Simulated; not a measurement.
# TaTi: the cost of one run

All numbers below are computed with an electronic-structure code (DFT PBE, scalar-relativistic, plane waves, PAW).

4 further runs of the same task are left out: 3 for a known fault of the program, 1 that didn't finish. Runs told in other sessions of the task aren't counted.

### Step 1. The structure to begin with

The cell holds 16 atoms (Ta8Ti8): a = 6.585 Å, b = 6.585 Å, c = 6.585 Å, α = 90.00°, β = 90.00°, γ = 90.00°.

The sites of an ideal bcc lattice, at a guessed lattice constant, take 8 Ti, 8 Ta (sublattices apart by semicolons), with a shake of 0.02 Å. Warren-Cowley parameters of the first shell (negative: unlike neighbours preferred): Ta-Ti +0.00. In a cell this small the draw can fall short of the order aimed at.

Coordinates:

```
Ti Ta
1.0
     6.58546    0.00000    0.00000
     0.00000    6.58546    0.00000
     0.00000    0.00000    6.58546
Ti Ta
8 8
Direct
  0.49904 0.00076 0.00582
  0.25022 0.25070 0.24896
  0.49848 0.99951 0.50579
  0.74756 0.24716 0.25112
  0.99738 0.49979 0.50075
  0.25076 0.25092 0.75017
  0.50143 0.50089 0.49917
  0.25192 0.75317 0.75615
  0.99746 0.99837 0.00657
  0.00023 0.50032 0.00037
  0.99935 0.99905 0.50291
  0.50296 0.50105 0.99925
  0.24688 0.74831 0.25216
  0.74846 0.74621 0.24951
  0.74836 0.24982 0.75007
  0.74789 0.74958 0.74670
```

### Step 2. Relaxation without symmetry, coarse mesh

A cheap relaxation: coarse mesh, no symmetry, loose thresholds.

Input file input.yaml:

```yaml
crystal:
  lattice:
    - [6.58545928, 0.0, 0.0]
    - [0.0, 6.58545928, 0.0]
    - [0.0, 0.0, 6.58545928]
  atoms:
    - { symbol: Ti, position: [0.4990447683, 0.0007601412, 0.0058178203] }
    - { symbol: Ti, position: [0.2502197561, 0.2506951978, 0.2489636222] }
    - { symbol: Ti, position: [0.498476654, 0.9995064599, 0.5057909063] }
    - { symbol: Ti, position: [0.7475615279, 0.2471596013, 0.2511176327] }
    - { symbol: Ti, position: [0.9973849662, 0.4997918928, 0.5007468467] }
    - { symbol: Ti, position: [0.2507634763, 0.2509240148, 0.7501747527] }
    - { symbol: Ti, position: [0.5014297352, 0.5008918042, 0.4991670131] }
    - { symbol: Ti, position: [0.2519188208, 0.7531651807, 0.7561528206] }
    - { symbol: Ta, position: [0.9974571061, 0.9983651154, 0.0065697423] }
    - { symbol: Ta, position: [0.0002320327, 0.500316953, 0.0003749114] }
    - { symbol: Ta, position: [0.999353035, 0.9990496511, 0.5029075406] }
    - { symbol: Ta, position: [0.5029597329, 0.5010514732, 0.9992516657] }
    - { symbol: Ta, position: [0.2468766614, 0.7483085814, 0.2521557049] }
    - { symbol: Ta, position: [0.7484609748, 0.7462053263, 0.2495145074] }
    - { symbol: Ta, position: [0.7483622282, 0.2498228118, 0.7500703112] }
    - { symbol: Ta, position: [0.7478889357, 0.7495820262, 0.7466966655] }
  symmetry: { detect: false }
basis:
  ecutwfc: 420
kpoints:
  mp_grid: { grid: [2, 2, 2], shift: [0.5, 0.5, 0.5] }
hamiltonian:
  xc: pbe
scf:
  occupations: { method: gaussian, width: 0.1 }
  lower_state_search: "off"
output:
  forces: true
  stress: true
  eigenvalues: true
relax:
  adjacent_minimum: "off"
  f_tol: 0.04
  max_steps: 50
  cell: { stress_tol: 0.3 }
```

Run with:

```
dft run input.yaml --threads 4 --pin off --max-ram 9216MiB --backend cpu --events-out ev --progress --plain --runs-dir out
```

Q: Estimate wall time and peak memory on 4 threads of Arm Neoverse V1, shared host.

About 1.7 min, with a peak of 0.92 GiB.
